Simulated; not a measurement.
# Cl- + HF (HClF−): an exchange reaction of three atoms

How does the energy of Cl- + HF (the system Cl + FH), charge −1 change over two coordinates at once? A grid of runs gives the map.

Computed with an electronic-structure code. Level: RKS PBE0-D4/aug-cc-pVTZ.

## (1) The part Cl− alone, at the geometry typed

File input.yaml:

```yaml
crystal:
  periodic: [false, false, false]
  atoms:
    - { symbol: Cl, position_ang: [0.0, 0.0, 0.0] }
total_charge: -1
basis:
  gaussian: { orbitals: aug-cc-pVTZ }
hamiltonian:
  xc: pbe0
```

The run is started by

```console
dft run input.yaml --threads 1 --pin off --max-ram 2560MiB --backend cpu --events-out ev --progress --plain --runs-dir out
```

Output:

```text
Warning: RAYON_NUM_THREADS=1 ignored (pool sized by the plan → 1); use --threads N
Engine: dft, aarch64-unknown-linux-gnu
Functional definition: PBE0
  parameter a = 0.25
  parameter kappa = 0.804
  parameter beta = 0.06672455060314922
  exchange = (1 - a)*pbe_x(kappa = kappa, mu = beta*pi^2/3) + a*exact_x
  correlation = pbe_c(beta = beta)
376 factors; their error is unknown
mean field evaluation 1: about -12518.4826 eV, gradient 3.1e1 eV
mean field evaluation 2: about -12518.4041 eV, gradient 3.4e1 eV
mean field evaluation 4: about -12520.9498 eV, gradient 2.4e-1 eV
mean field evaluation 8: about -12520.9679 eV, gradient 9.0e-5 eV
mean field -12520.96790319 eV, -460.1370834255 hartree, gradient 8.7e-6 eV, S^2 0.000000; 0 other end points of the search recorded, 0 dependent functions left out
reference -12520.96792186 eV, -460.1370841114 hartree; 9, 9 occupied and 41, 41 virtual orbitals, 376 factors
Total energy: -12520.96792186 eV, -460.1370841114 hartree
```

Run time: 0.21 s. Hardware: 1 thread of Arm Neoverse V2, shared host; peak memory 0.072 GiB.

## (2) Reference run: HF, relaxed

File input.yaml:

```yaml
crystal:
  periodic: [false, false, false]
  atoms:
    - { symbol: H, position_ang: [0.0, 0.0, 0.0] }
    - { symbol: F, position_ang: [0.91, 0.0, 0.0] }
basis:
  gaussian: { orbitals: aug-cc-pVTZ }
hamiltonian:
  xc: pbe0
  dispersion: d4
output:
  forces: true
relax:
  f_tol: 0.003
  max_steps: 120
```

The run is started by

```console
dft run input.yaml --threads 1 --pin off --max-ram 2560MiB --backend cpu --events-out ev --progress --plain --runs-dir out
```

Output:

```text
Warning: RAYON_NUM_THREADS=1 ignored (pool sized by the plan → 1); use --threads N
The last accepted step is kept in <dir> (removed where the run ends without a failure and the disk answers)
[... 7 set-up lines as earlier in the session ...]
275 factors; their error is unknown
mean field evaluation 1: about -2730.3592 eV, gradient 3.2e1 eV
mean field evaluation 2: about -2728.6538 eV, gradient 4.9e1 eV
mean field evaluation 4: about -2731.7730 eV, gradient 1.3e-1 eV
mean field evaluation 8: about -2731.7740 eV, gradient 8.5e-3 eV
mean field -2731.77398932 eV, -100.3908424445 hartree, gradient 7.7e-5 eV, S^2 0.000000; 0 other end points of the search recorded, 0 dependent functions left out
the calculation of the forces begins
reference -2731.77401319 eV, -100.3908433219 hartree; 5, 5 occupied and 64, 64 virtual orbitals, 275 factors
relax step   1: F+E_penalty+E_count = -2731.77549931 eV  Δ(F+E_penalty+E_count) = +0.000e0 eV  max|allowed force component| = 6.075e-1 eV/Å  Δτ_max = 0.0000 Å  (22 SCF iters, accepted)
these checks for a lower state are left out or cut short: starts, cluster_reference, orbital_swaps, neighbouring_geometries, increment
275 factors; their error is unknown
mean field evaluation 16: about -2731.7759 eV, gradient 4.7e-4 eV
mean field -2731.77679151 eV, -100.3909454232 hartree, gradient 7.6e-6 eV, S^2 0.000000; 0 other end points of the search recorded, 0 dependent functions left out
the calculation of the forces begins
reference -2731.77681538 eV, -100.3909463002 hartree; 5, 5 occupied and 64, 64 virtual orbitals, 275 factors
relax step   2: F+E_penalty+E_count = -2731.77830407 eV  Δ(F+E_penalty+E_count) = -2.805e-3 eV  max|allowed force component| = 1.142e-1 eV/Å  Δτ_max = 0.0039 Å  (26 SCF iters, accepted)
these checks for a lower state are left out or cut short: starts, cluster_reference, orbital_swaps, neighbouring_geometries, increment
275 factors; their error is unknown
mean field -2731.77689770 eV, -100.3909493255 hartree, gradient 7.5e-6 eV, S^2 0.000000; 0 other end points of the search recorded, 0 dependent functions left out
the calculation of the forces begins
reference -2731.77692156 eV, -100.3909502025 hartree; 5, 5 occupied and 64, 64 virtual orbitals, 275 factors
relax step   3: F+E_penalty+E_count = -2731.77841086 eV  Δ(F+E_penalty+E_count) = -1.068e-4 eV  max|allowed force component| = 2.781e-3 eV/Å  Δτ_max = 0.0009 Å  (26 SCF iters, accepted)
275 factors; their error is unknown
mean field evaluation 32: about -2731.7769 eV, gradient 2.1e-5 eV
mean field -2731.77689770 eV, -100.3909493255 hartree, gradient 2.1e-5 eV, S^2 0.000000; 1 other end points of the search recorded, 0 dependent functions left out
the calculation of the forces begins
reference -2731.77692156 eV, -100.3909502025 hartree; 5, 5 occupied and 64, 64 virtual orbitals, 275 factors
Total energy: -2731.77843472 eV, -100.3910058101 hartree
Atom 0 at    -0.004826     0.000000     0.000000 Å, force    -0.002781    -0.000000     0.000000 eV/Å
Atom 1 at     0.914826    -0.000000    -0.000000 Å, force     0.002781     0.000000    -0.000000 eV/Å
Dipole moment:    -0.376396    -0.000000    -0.000000 e Å
```

Wall time 1.3 s (1 thread of Arm Neoverse V2, shared host); peak memory 0.088 GiB.

Relaxation path:

```
step  energy from step 1 (eV)  largest force component (eV/Å)
   1                   0.0000                          0.6075
   2                  -0.0028                          0.1142
   3                  -0.0029                          0.0028
```

The bond:

| bond | before (Å) | after (Å) | change (Å) |
| --- | --- | --- | --- |
| H1–F2 | 0.910 | 0.920 | +0.010 |

## (3) Plan of the scan

- distance Cl1–H2: 17 values from 1.064 to 2.664 Å
- distance H2–F3: 17 values from 0.728 to 2.328 Å

Nothing else is relaxed (the angle Cl1–H2–F3 is fixed at 180 degrees). Energies count from Cl with charge -1 far from the relaxed HF (each part in its own basis).

Of the runs on the grid, 3 are shown in the steps below; the others differ only in the two coordinates.

## (4) Grid point distance Cl1–H2 = 2.285 Å, distance H2–F3 = 1.485 Å

File input.yaml:

```yaml
crystal:
  periodic: [false, false, false]
  atoms:
    - { symbol: Cl, position_ang: [-2.285, 0.0, 0.0] }
    - { symbol: H, position_ang: [0.0, 0.0, 0.0] }
    - { symbol: F, position_ang: [1.485, 0.0, 0.0] }
total_charge: -1
basis:
  gaussian: { orbitals: aug-cc-pVTZ }
hamiltonian:
  xc: pbe0
  dispersion: d4
output:
  forces: true
```

The run is started by

```console
dft run input.yaml --threads 1 --pin off --max-ram 2560MiB --backend cpu --events-out ev --progress --plain --runs-dir out
```

Output:

```text
Warning: RAYON_NUM_THREADS=1 ignored (pool sized by the plan → 1); use --threads N
[... 7 set-up lines as earlier in the session ...]
651 factors; their error is unknown
mean field evaluation 1: about -15249.6273 eV, gradient 3.4e1 eV
mean field evaluation 2: about -15246.0798 eV, gradient 6.1e1 eV
mean field evaluation 4: about -15251.3973 eV, gradient 2.1e0 eV
mean field evaluation 8: about -15251.4098 eV, gradient 1.4e-2 eV
mean field evaluation 16: about -15251.4264 eV, gradient 2.1e-5 eV
mean field -15251.42635415 eV, -560.4795807268 hartree, gradient 2.1e-5 eV, S^2 0.000000; 0 other end points of the search recorded, 0 dependent functions left out
the calculation of the forces begins
reference -15251.42638548 eV, -560.4795818784 hartree; 14, 14 occupied and 105, 105 virtual orbitals, 651 factors
Total energy: -15251.44442708 eV, -560.4802448947 hartree
Atom 0 at    -2.285000     0.000000     0.000000 Å, force     1.645173    -0.000000     0.000000 eV/Å
Atom 1 at     0.000000     0.000000     0.000000 Å, force     2.833163     0.000000    -0.000000 eV/Å
Atom 2 at     1.485000     0.000000     0.000000 Å, force    -4.478337    -0.000000     0.000000 eV/Å
Dipole moment:    -0.126651    -0.000000    -0.000000 e Å
```

Wall time 1.5 s (1 thread of Arm Neoverse V2, shared host); peak memory 0.16 GiB.

On the map this point reads 126 kJ/mol.

## (5) The run at distance Cl1–H2 = 1.821 Å, distance H2–F3 = 1.378 Å

File input.yaml:

```yaml
crystal:
  periodic: [false, false, false]
  atoms:
    - { symbol: Cl, position_ang: [-1.821, 0.0, 0.0] }
    - { symbol: H, position_ang: [0.0, 0.0, 0.0] }
    - { symbol: F, position_ang: [1.378, 0.0, 0.0] }
total_charge: -1
basis:
  gaussian: { orbitals: aug-cc-pVTZ }
hamiltonian:
  xc: pbe0
  dispersion: d4
output:
  forces: true
```

The run is started by

```console
dft run input.yaml --threads 1 --pin off --max-ram 2560MiB --backend cpu --events-out ev --progress --plain --runs-dir out
```

Output:

```text
Warning: RAYON_NUM_THREADS=1 ignored (pool sized by the plan → 1); use --threads N
[... 7 set-up lines as earlier in the session ...]
651 factors; their error is unknown
mean field evaluation 1: about -15251.5047 eV, gradient 2.8e1 eV
mean field evaluation 2: about -15249.9114 eV, gradient 4.6e1 eV
mean field evaluation 4: about -15252.6710 eV, gradient 1.1e0 eV
mean field evaluation 8: about -15252.6899 eV, gradient 2.0e-1 eV
mean field evaluation 16: about -15252.6900 eV, gradient 1.3e-5 eV
mean field -15252.68998165 eV, -560.5260181812 hartree, gradient 1.3e-5 eV, S^2 0.000000; 0 other end points of the search recorded, 0 dependent functions left out
the calculation of the forces begins
reference -15252.69001101 eV, -560.5260192602 hartree; 14, 14 occupied and 105, 105 virtual orbitals, 651 factors
Total energy: -15252.71057731 eV, -560.5267750574 hartree
Atom 0 at    -1.821000     0.000000     0.000000 Å, force     1.679875    -0.000000    -0.000000 eV/Å
Atom 1 at     0.000000     0.000000     0.000000 Å, force     1.939722     0.000000     0.000000 eV/Å
Atom 2 at     1.378000     0.000000     0.000000 Å, force    -3.619597    -0.000000    -0.000000 eV/Å
Dipole moment:    -0.325185     0.000000    -0.000000 e Å
```

It took 1.5 s on 1 thread of Arm Neoverse V2, shared host; peak memory 0.16 GiB.

On the map this point reads 3.5 kJ/mol.

## (6) Point distance Cl1–H2 = 1.821 Å, distance H2–F3 = 0.992 Å

input.yaml, as its differences from that of step 5:

```diff
@@ -5,3 +5,3 @@
     - { symbol: H, position_ang: [0.0, 0.0, 0.0] }
-    - { symbol: F, position_ang: [1.378, 0.0, 0.0] }
+    - { symbol: F, position_ang: [0.992, 0.0, 0.0] }
 total_charge: -1
```

The run is started by

```console
dft run input.yaml --threads 1 --pin off --max-ram 2560MiB --backend cpu --events-out ev --progress --plain --runs-dir out
```

Output:

```text
Warning: RAYON_NUM_THREADS=1 ignored (pool sized by the plan → 1); use --threads N
[... 7 set-up lines as earlier in the session ...]
651 factors; their error is unknown
mean field evaluation 1: about -15252.7103 eV, gradient 2.7e1 eV
mean field evaluation 2: about -15251.9250 eV, gradient 3.8e1 eV
mean field evaluation 4: about -15253.7912 eV, gradient 9.1e-1 eV
mean field evaluation 8: about -15253.8102 eV, gradient 1.8e-1 eV
mean field evaluation 16: about -15253.8102 eV, gradient 1.8e-5 eV
mean field -15253.81022645 eV, -560.5671864180 hartree, gradient 1.8e-5 eV, S^2 0.000000; 0 other end points of the search recorded, 0 dependent functions left out
the calculation of the forces begins
reference -15253.81025570 eV, -560.5671874931 hartree; 14, 14 occupied and 105, 105 virtual orbitals, 651 factors
Total energy: -15253.82949865 eV, -560.5678946585 hartree
Atom 0 at    -1.821000     0.000000     0.000000 Å, force    -0.155586    -0.000000    -0.000000 eV/Å
Atom 1 at     0.000000     0.000000     0.000000 Å, force     0.260402    -0.000000     0.000000 eV/Å
Atom 2 at     0.992000     0.000000     0.000000 Å, force    -0.104816     0.000000    -0.000000 eV/Å
Dipole moment:     0.165259     0.000000    -0.000000 e Å
```

Run time: 1.6 s. Hardware: 1 thread of Arm Neoverse V2, shared host; peak memory 0.16 GiB.

That is −105 kJ/mol from the zero.

## (7) Energy over the grid

289 points were computed. Energies in kJ/mol, from Cl with charge -1 far from the relaxed HF (each part in its own basis); the table lists every other line.

```csv
"distance H2–F3 (Å) ↓, distance Cl1–H2 (Å) →",1.064,1.171,1.328,1.511,1.714,1.932,2.165,2.409,2.664
2.328,211,115,83,119,186,260,328,385,431
2.073,198,99,61,90,151,219,283,337,380
1.829,186,81,35,55,107,167,224,273,313
1.596,180,66,6,12,51,100,149,192,227
1.378,195,63,−19,−34,−13,22,60,94,123
1.175,253,92,−25,−71,−74,−57,−33,−9,12
0.992,395,188,21,−67,−100,−104,−94,−80,−66
0.835,667,402,172,37,−28,−52,−55,−49,−39
0.728,1022,707,424,251,161,123,112,114,120
```

The largest force on an atom (eV/Å) at each point:

| distance H2–F3 (Å) ↓, distance Cl1–H2 (Å) → | 1.064 | 1.171 | 1.328 | 1.511 | 1.714 | 1.932 | 2.165 | 2.409 | 2.664 |
| --- | --- | --- | --- | --- | --- | --- | --- | --- | --- |
| 2.328 | 14.2 | 6.2 | 0.8 | 3.1 | 3.6 | 3.3 | 2.7 | 2.1 | 1.7 |
| 2.073 | 14.6 | 6.6 | 1.0 | 2.7 | 3.3 | 3.1 | 2.6 | 2.3 | 2.4 |
| 1.829 | 15.0 | 7.2 | 1.7 | 2.2 | 2.9 | 2.8 | 2.9 | 3.1 | 3.3 |
| 1.596 | 15.5 | 7.9 | 2.6 | 2.1 | 2.8 | 3.4 | 3.8 | 4.2 | 4.4 |
| 1.378 | 17.3 | 9.0 | 3.6 | 2.2 | 3.2 | 4.0 | 4.6 | 5.1 | 5.5 |
| 1.175 | 20.4 | 11.6 | 4.7 | 2.3 | 2.7 | 3.8 | 4.6 | 5.1 | 5.5 |
| 0.992 | 25.3 | 15.5 | 7.5 | 3.0 | 0.7 | 0.7 | 1.5 | 2.1 | 2.4 |
| 0.835 | 31.7 | 21.3 | 16.5 | 13.0 | 10.8 | 9.4 | 8.7 | 8.5 | 8.2 |
| 0.728 | 45.2 | 39.9 | 34.4 | 30.5 | 28.1 | 26.7 | 26.0 | 25.7 | 25.6 |

## (8) Outcome

| quantity | value |
| --- | --- |
| lowest point | distance Cl1–H2 = 1.821 Å, distance H2–F3 = 0.992 Å, −105 kJ/mol |
| highest computed point | distance Cl1–H2 = 1.064 Å, distance H2–F3 = 0.728 Å, 1127 kJ/mol above the lowest |
| largest force on an atom (eV/Å) | 0.3 at distance Cl1–H2 = 1.821 Å, distance H2–F3 = 0.992 Å to 45.2 at distance Cl1–H2 = 1.064 Å, distance H2–F3 = 0.728 Å; 0.3 at the lowest point |
| time for the whole task | 7.3 min on 1 thread, shared host |

The lowest computed point is at distance Cl1–H2 = 1.821 Å, distance H2–F3 = 0.992 Å, −105 kJ/mol from Cl with charge -1 far from the relaxed HF (each part in its own basis). No other kind of well shows on this grid. The highest computed point, distance Cl1–H2 = 1.064 Å, distance H2–F3 = 0.728 Å, lies 1127 kJ/mol above the lowest. Round the minimum the valley is somewhat tilted: raising distance Cl1–H2 shifts the best value of distance H2–F3 downwards (coupling k₁₂/√(k₁₁k₂₂) about 0.5). 
